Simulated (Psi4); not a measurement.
**BGeSiH4F (SMILES F[SiH]1[BH][GeH2]1) at revPBE/def2-SVP**

Aim: the energy change on altering one bond length of BGeSiH4F at revPBE/def2-SVP, from 2 runs. 

The calculation is run with Psi4 1.11.

### 1 The molecule

The species is BGeSiH4F (8 atoms), meant as a singlet with charge 0. SMILES: `F[SiH]1[BH][GeH2]1`. Geometry: relaxed at PBE0-D4/def2-TZVP.

Bond lengths: F1–Si2 1.593 Å, Si2–B3 1.853 Å, B3–Ge4 1.921 Å, Si2–H5 1.480 Å, B3–H6 1.187 Å, Ge4–H7 1.537 Å, Ge4–H8 1.538 Å. Angles: F1–Si2–B3 128.9°, Si2–B3–Ge4 100.3°, F1–Si2–H5 105.5°, B3–Si2–H5 125.6°, Si2–B3–H6 133.1°, Ge4–B3–H6 126.6°, B3–Ge4–H7 123.7°, B3–Ge4–H8 127.8°, H7–Ge4–H8 108.5°. A long bond or contact: Si2–Ge4 2.898 Å.

### 2 Energy and gradient at revPBE/def2-SVP

File run.py:

```python
import psi4

psi4.set_memory(1600000000)
psi4.set_num_threads(1)
psi4.core.set_output_file('bfgeh4si.out', False)

molecule = psi4.geometry("""
0 1
F     -5.29539055    -0.18330343     1.97022846
Si    -2.37009451    -0.28742734     1.26536061
B     -0.75607942     0.88760436    -1.61231433
Ge     2.67774192    -0.00434637    -0.83998326
H     -1.12627677    -1.55052029     3.42909703
H     -1.48551371     1.91637126    -3.46651360
H      3.48352114    -1.33962685     1.61099152
H      5.04613567     0.45315632    -2.46250211
units au
symmetry c1
no_reorient
no_com
""")

options = {'basis': 'def2-SVP', 'puream': True, 'e_convergence': 1e-09, 'd_convergence': 1e-08, 'scf_type': 'pk', 'dft_radial_points': 99, 'dft_spherical_points': 590}
psi4.set_options(options)

e, wfn = psi4.gradient('revpbe', return_wfn=True)
psi4.oeprop(wfn, 'MAYER_INDICES', 'LOWDIN_CHARGES', 'DIPOLE', title='REVPBE')
print('gradient / Eh bohr^-1')
print(e.np.round(6))
print(f'energy = {wfn.energy():.10f} Eh')
```

Started as:

```
python run.py
```

bfgeh4si.out:

```text
gradient() will perform analytic gradient computation.

   => Loading Basis Set <=

    Name: DEF2-SVP
    Role: ORBITAL
    Keyword: BASIS

         ---------------------------------------------------------
                                   SCF
                              RKS Reference
                        1 Threads,   1525 MiB Core
         ---------------------------------------------------------

  ==> Geometry <==

    Molecular point group: c1
    Full point group: C1

    Geometry (in Bohr), charge = 0, multiplicity = 1:

       Center              X                  Y                   Z               Mass
    ------------   -----------------  -----------------  -----------------  -----------------
         F           -5.295390550000    -0.183303430000     1.970228460000    18.998403162730
         SI          -2.370094510000    -0.287427340000     1.265360610000    27.976926534650
         B           -0.756079420000     0.887604360000    -1.612314330000    11.009305360000
         GE           2.677741920000    -0.004346370000    -0.839983260000    73.921177761000
         H           -1.126276770000    -1.550520290000     3.429097030000     1.007825032230
         H           -1.485513710000     1.916371260000    -3.466513600000     1.007825032230
         H            3.483521140000    -1.339626850000     1.610991520000     1.007825032230
         H            5.046135670000     0.453156320000    -2.462502110000     1.007825032230

  Running in c1 symmetry.

  Rotational constants: A =      0.67979  B =      0.04207  C =      0.03962 [cm^-1]
  Rotational constants: A =  20379.62821  B =   1261.29484  C =   1187.82845 [MHz]
  Nuclear repulsion =  285.399266698174927

  Charge       = 0
  Multiplicity = 1
  Electrons    = 64
  Nalpha       = 32
  Nbeta        = 32

  ==> Algorithm <==

  SCF Algorithm Type is PK.
  DIIS enabled.
  MOM disabled.
  Fractional occupation disabled.
  Guess Type is SAD.
  Energy threshold   = 1.00e-09
  Density threshold  = 1.00e-08
  Integral threshold = 1.00e-12

  ==> Primary Basis <==

  Basis Set: DEF2-SVP
    Blend: DEF2-SVP
    Number of shells: 44
    Number of basis functions: 98
    Number of Cartesian functions: 104
    Spherical Harmonics?: true
    Max angular momentum: 2

  ==> DFT Potential <==

   => LibXC <=

    Version 7.1.2

   => Composite Functional: REVPBE <=

    revPBE GGA Exchange-Correlation Functional

    Deriv               =              1
    GGA                 =           TRUE
    Meta                =          FALSE

    Exchange Hybrid     =          FALSE
    MP2 Hybrid          =          FALSE

   => Exchange Functionals <=

    1.0000   XC_GGA_X_PBE_R

   => Correlation Functionals <=

    1.0000     XC_GGA_C_PBE

   => LibXC Density Thresholds  <==

    XC_GGA_C_PBE:  1.00E-12
    XC_GGA_X_PBE_R:  1.00E-15

   => Molecular Quadrature <=

    Radial Scheme          =       TREUTLER
    Pruning Scheme         =           NONE
    Nuclear Scheme         =       TREUTLER

    Blocking Scheme        =         OCTREE
    BS radius alpha        =              1
    Pruning alpha          =              1
    Radial Points          =             99
    Spherical Points       =            590
    Total Points           =         441167
    Total Blocks           =           3175
    Max Points             =            256
    Max Functions          =             92
    Weights Tolerance      =       1.00E-15

  ==> Integral Setup <==

  Using in-core PK algorithm.
   Calculation information:
      Number of atoms:                   8
      Number of AO shells:              44
      Number of primitives:             92
      Number of atomic orbitals:       104
      Number of basis functions:        98

      Integral cutoff                 1.00e-12
      Number of threads:                 1

  Performing in-core PK
  Using 23537052 doubles for integral storage.
  We computed 401661 shell quartets total.
  Whereas there are 490545 unique shell quartets.

  ==> DiskJK: Disk-Based J/K Matrices <==

    J tasked:                  Yes
    K tasked:                   No
    wK tasked:                  No
    Memory [MiB]:              703
    Schwarz Cutoff:          1E-12

  Cached 33.4% of DFT collocation blocks in 0.291 [GiB].

  Minimum eigenvalue in the overlap matrix is 3.9203606198E-03.
  Reciprocal condition number of the overlap matrix is 7.9264792634E-04.
    Using symmetric orthogonalization.

  ==> Pre-Iterations <==

  SCF Guess: Superposition of Atomic Densities via on-the-fly atomic UHF (no occupation information).

   -------------------------
    Irrep   Nso     Nmo
   -------------------------
     A         98      98
   -------------------------
    Total      98      98
   -------------------------

  ==> Iterations <==

                        Total Energy        Delta E     RMS |[F,P]|

   @RKS iter SAD: -2489.63379181347318   -2.48963e+03   0.00000e+00
   @RKS iter   1: -2491.13761262172420   -1.50382e+00   2.57454e-02 DIIS/ADIIS
   @RKS iter   2: -2447.54953680581457    4.35881e+01   1.24995e-01 ADIIS
   @RKS iter   3: -2490.48367712370782   -4.29341e+01   3.37805e-02 DIIS/ADIIS
   @RKS iter   4: -2492.80196194837708   -2.31828e+00   4.31385e-03 DIIS/ADIIS
   @RKS iter   5: -2492.66125412684778    1.40708e-01   4.86472e-03 DIIS/ADIIS
   @RKS iter   6: -2492.85266684165981   -1.91413e-01   1.31300e-03 DIIS/ADIIS
   @RKS iter   7: -2492.86618636134062   -1.35195e-02   4.28596e-04 DIIS/ADIIS
   @RKS iter   8: -2492.86778117976837   -1.59482e-03   1.26369e-04 DIIS/ADIIS
   @RKS iter   9: -2492.86783436869928   -5.31889e-05   5.75831e-05 DIIS
   @RKS iter  10: -2492.86786116778057   -2.67991e-05   5.63258e-06 DIIS
   @RKS iter  11: -2492.86786139682317   -2.29043e-07   1.65286e-06 DIIS
   @RKS iter  12: -2492.86786141585071   -1.90275e-08   4.59026e-07 DIIS
   @RKS iter  13: -2492.86786141784569   -1.99498e-09   7.61301e-08 DIIS
   @RKS iter  14: -2492.86786141789844   -5.27507e-11   1.24845e-08 DIIS
   @RKS iter  15: -2492.86786141790253   -4.09273e-12   2.95731e-09 DIIS
  Energy and wave function converged.

  ==> Post-Iterations <==

   Electrons on quadrature grid:
      Ntotal   =   63.9999995789 ; deviation = -4.211e-07

    Orbital Energies [Eh]
    ---------------------

    Doubly Occupied:

       1A   -397.050939     2A    -65.466256     3A    -49.162154
       4A    -43.782442     5A    -43.780036     6A    -43.779258
       7A    -24.283692     8A     -6.511197     9A     -5.982614
      10A     -5.108548    11A     -4.202676    12A     -4.196070
      13A     -4.193681    14A     -3.520363    15A     -3.518962
      16A     -3.512601    17A     -1.104184    18A     -1.101617
      19A     -1.100010    20A     -1.098204    21A     -1.097314
      22A     -1.082164    23A     -0.538447    24A     -0.485565
      25A     -0.419811    26A     -0.404796    27A     -0.391456
      28A     -0.368243    29A     -0.315062    30A     -0.295575
      31A     -0.261328    32A     -0.205396

    Virtual:

      33A     -0.112867    34A     -0.031911    35A     -0.030178
      36A      0.009219    37A      0.014079    38A      0.065308
      39A      0.095351    40A      0.122943    41A      0.174545
      42A      0.184525    43A      0.212275    44A      0.245718
      45A      0.262271    46A      0.286317    47A      0.307266
      48A      0.327753    49A      0.337973    50A      0.349558
      51A      0.358267    52A      0.400144    53A      0.407232
      54A      0.419503    55A      0.440671    56A      0.448820
      57A      0.458320    58A      0.470866    59A      0.484709
      60A      0.518805    61A      0.632628    62A      0.650587
      63A      0.722843    64A      0.760934    65A      0.780613
      66A      0.881570    67A      0.916103    68A      1.076468
      69A      1.164007    70A      1.166726    71A      1.183570
      72A      1.225310    73A      1.328602    74A      1.389106
      75A      1.393741    76A      1.466266    77A      1.482051
      78A      1.494263    79A      1.496848    80A      1.581187
      81A      1.685854    82A      1.718396    83A      1.766414
      84A      1.779882    85A      1.875295    86A      2.005884
      87A      2.075402    88A      2.299848    89A      2.344403
      90A      2.482690    91A      2.507423    92A      2.586690
      93A      2.661242    94A      2.947551    95A      2.954136
      96A      3.023906    97A      3.075993    98A      3.452201

    Final Occupation by Irrep:
              A
    DOCC [    32 ]
    NA   [    32 ]
    NB   [    32 ]

  @RKS Final Energy: -2492.86786141790253

   => Energetics <=

    Nuclear Repulsion Energy =            285.3992666981749267
    One-Electron Energy =               -4038.2268463269874701
    Two-Electron Energy =                1375.6295979964334038
    DFT Exchange-Correlation Energy =    -115.6698797855232925
    Empirical Dispersion Energy =           0.0000000000000000
    VV10 Nonlocal Energy =                  0.0000000000000000
    Total Energy =                      -2492.8678614179025317

Computation Completed

Properties will be evaluated at   0.000000,   0.000000,   0.000000 [a0]

Properties computed using the SCF density matrix

 Multipole Moments:

 ------------------------------------------------------------------------------------
     Multipole            Electronic (a.u.)      Nuclear  (a.u.)        Total (a.u.)
 ------------------------------------------------------------------------------------

 L = 1.  Multiply by 2.5417464519 to convert [e a0] to [Debye]
 Dipole X            :         -6.5365674            6.9853726            0.4488052
 Dipole Y            :          1.6741913           -1.8953952           -0.2212040
 Dipole Z            :          0.6926592           -0.3828584            0.3098007
 Magnitude           :                                                    0.5885013

 ------------------------------------------------------------------------------------

	total time  =         16 seconds =       0.27 minutes

         ------------------------------------------------------------
                                   SCF GRAD
         ------------------------------------------------------------

  ==> Geometry <==

    Molecular point group: c1
    Full point group: C1

    Geometry (in Bohr), charge = 0, multiplicity = 1:

       Center              X                  Y                   Z               Mass
    ------------   -----------------  -----------------  -----------------  -----------------
         F           -5.295390550000    -0.183303430000     1.970228460000    18.998403162730
         SI          -2.370094510000    -0.287427340000     1.265360610000    27.976926534650
         B           -0.756079420000     0.887604360000    -1.612314330000    11.009305360000
         GE           2.677741920000    -0.004346370000    -0.839983260000    73.921177761000
         H           -1.126276770000    -1.550520290000     3.429097030000     1.007825032230
         H           -1.485513710000     1.916371260000    -3.466513600000     1.007825032230
         H            3.483521140000    -1.339626850000     1.610991520000     1.007825032230
         H            5.046135670000     0.453156320000    -2.462502110000     1.007825032230

  Nuclear repulsion =  285.399266698174927

  ==> Basis Set <==

  Basis Set: DEF2-SVP
    Blend: DEF2-SVP
    Number of shells: 44
    Number of basis functions: 98
    Number of Cartesian functions: 104
    Spherical Harmonics?: true
    Max angular momentum: 2

  ==> DirectJKGrad: Integral-Direct SCF Gradients <==

    Gradient:                    1
    J tasked:                  Yes
    K tasked:                   No
    wK tasked:                  No
    Integrals threads:           1
    Schwarz Cutoff:          1E-12

  ==> DFT Potential <==

   => LibXC <=

    Version 7.1.2

   => Composite Functional: REVPBE <=

    revPBE GGA Exchange-Correlation Functional

    Deriv               =              1
    GGA                 =           TRUE
    Meta                =          FALSE

    Exchange Hybrid     =          FALSE
    MP2 Hybrid          =          FALSE

   => Exchange Functionals <=

    1.0000   XC_GGA_X_PBE_R

   => Correlation Functionals <=

    1.0000     XC_GGA_C_PBE

   => LibXC Density Thresholds  <==

    XC_GGA_C_PBE:  1.00E-12
    XC_GGA_X_PBE_R:  1.00E-15

   => Molecular Quadrature <=

    Radial Scheme          =       TREUTLER
    Pruning Scheme         =           NONE
    Nuclear Scheme         =       TREUTLER

    Blocking Scheme        =         OCTREE
    BS radius alpha        =              1
    Pruning alpha          =              1
    Radial Points          =             99
    Spherical Points       =            590
    Total Points           =         441167
    Total Blocks           =           3175
    Max Points             =            256
    Max Functions          =             92
    Weights Tolerance      =       1.00E-15

  -Total Gradient:
     Atom            X                  Y                   Z
    ------   -----------------  -----------------  -----------------
       1        0.033846044738    -0.001061711741    -0.008427980965
       2       -0.024122322487     0.000635913928     0.006299301390
       3       -0.000735517011     0.000250736827    -0.000177696127
       4       -0.002435505701    -0.000072360853     0.000890511622
       5       -0.002852492900     0.003315675968    -0.005833151719
       6        0.003300868875    -0.004781999950     0.008615254957
       7       -0.002238756080     0.002559700536    -0.004481101696
       8       -0.004765462420    -0.000853741689     0.003136147090

	total time  =          4 seconds =       0.07 minutes

Properties will be evaluated at   0.000000,   0.000000,   0.000000 [a0]

Properties computed using the REVPBE density matrix

 Multipole Moments:

 ------------------------------------------------------------------------------------
     Multipole            Electronic (a.u.)      Nuclear  (a.u.)        Total (a.u.)
 ------------------------------------------------------------------------------------

 L = 1.  Multiply by 2.5417464519 to convert [e a0] to [Debye]
 Dipole X            :         -6.5365674            6.9853726            0.4488052
 Dipole Y            :          1.6741913           -1.8953952           -0.2212040
 Dipole Z            :          0.6926592           -0.3828584            0.3098007
 Magnitude           :                                                    0.5885013

 ------------------------------------------------------------------------------------
  Lowdin Charges: (a.u.)
   Center  Symbol    Alpha    Beta     Spin     Total
       1     F     4.57011  4.57011  0.00000 -0.14023
       2    SI     6.71023  6.71023  0.00000  0.57955
       3     B     2.80184  2.80184  0.00000 -0.60367
       4    GE    15.83305 15.83305  0.00000  0.33390
       5     H     0.53772  0.53772  0.00000 -0.07543
       6     H     0.50009  0.50009  0.00000 -0.00018
       7     H     0.52324  0.52324  0.00000 -0.04648
       8     H     0.52373  0.52373  0.00000 -0.04746

  Total alpha = 32.00000, Total beta = 32.00000, Total charge = -0.00000

  Mayer Bond Indices:

  Irrep: 1 Size: 8 x 8

                 1                   2                   3                   4                   5

    1     0.00000000000000     1.13296094473399     0.01173397991264     0.04728241311365     0.01509884277403
    2     1.13296094473399     0.00000000000000     1.24501316585528     0.49651297954614     0.90162154253410
    3     0.01173397991264     1.24501316585528     0.00000000000000     1.31525942155772     0.01987152857171
    4     0.04728241311365     0.49651297954614     1.31525942155772     0.00000000000000     0.01510798968126
    5     0.01509884277403     0.90162154253410     0.01987152857171     0.01510798968126     0.00000000000000
    6     0.00091245634922     0.01549296783827     0.94960485883326     0.01711534619197     0.00344221326009
    7    -0.00034199934247     0.00780137017221     0.02639913131707     0.91561337221894    -0.00026685241171
    8     0.00351708442209     0.02201292523811     0.02864358742280     0.90585234543634     0.00043473381788

                 6                   7                   8

    1     0.00091245634922    -0.00034199934247     0.00351708442209
    2     0.01549296783827     0.00780137017221     0.02201292523811
    3     0.94960485883326     0.02639913131707     0.02864358742280
    4     0.01711534619197     0.91561337221894     0.90585234543634
    5     0.00344221326009    -0.00026685241171     0.00043473381788
    6     0.00000000000000     0.00702771507495     0.00146587409329
    7     0.00702771507495     0.00000000000000     0.02042266860843
    8     0.00146587409329     0.02042266860843     0.00000000000000

  Atomic Valences:

 #  #
 Irrep: 1
      1:    1.211163721963155
      2:    3.821415895918101
      3:    3.596525673470488
      4:    3.712743867746023
      5:    0.955309998227369
      6:    0.995061431641048
      7:    0.976655405637399
      8:    0.982349219038941
```

Standard output:

```text
gradient / Eh bohr^-1
[[ 3.3846e-02 -1.0620e-03 -8.4280e-03]
 [-2.4122e-02  6.3600e-04  6.2990e-03]
 [-7.3600e-04  2.5100e-04 -1.7800e-04]
 [-2.4360e-03 -7.2000e-05  8.9100e-04]
 [-2.8520e-03  3.3160e-03 -5.8330e-03]
 [ 3.3010e-03 -4.7820e-03  8.6150e-03]
 [-2.2390e-03  2.5600e-03 -4.4810e-03]
 [-4.7650e-03 -8.5400e-04  3.1360e-03]]
energy = -2492.8678614179 Eh
```

Run time: 20 s. Hardware: 1 thread of Intel Xeon 6975P-C (Granite Rapids), shared host; peak memory 0.73 GiB.

(Continued in part 2 of 2.)
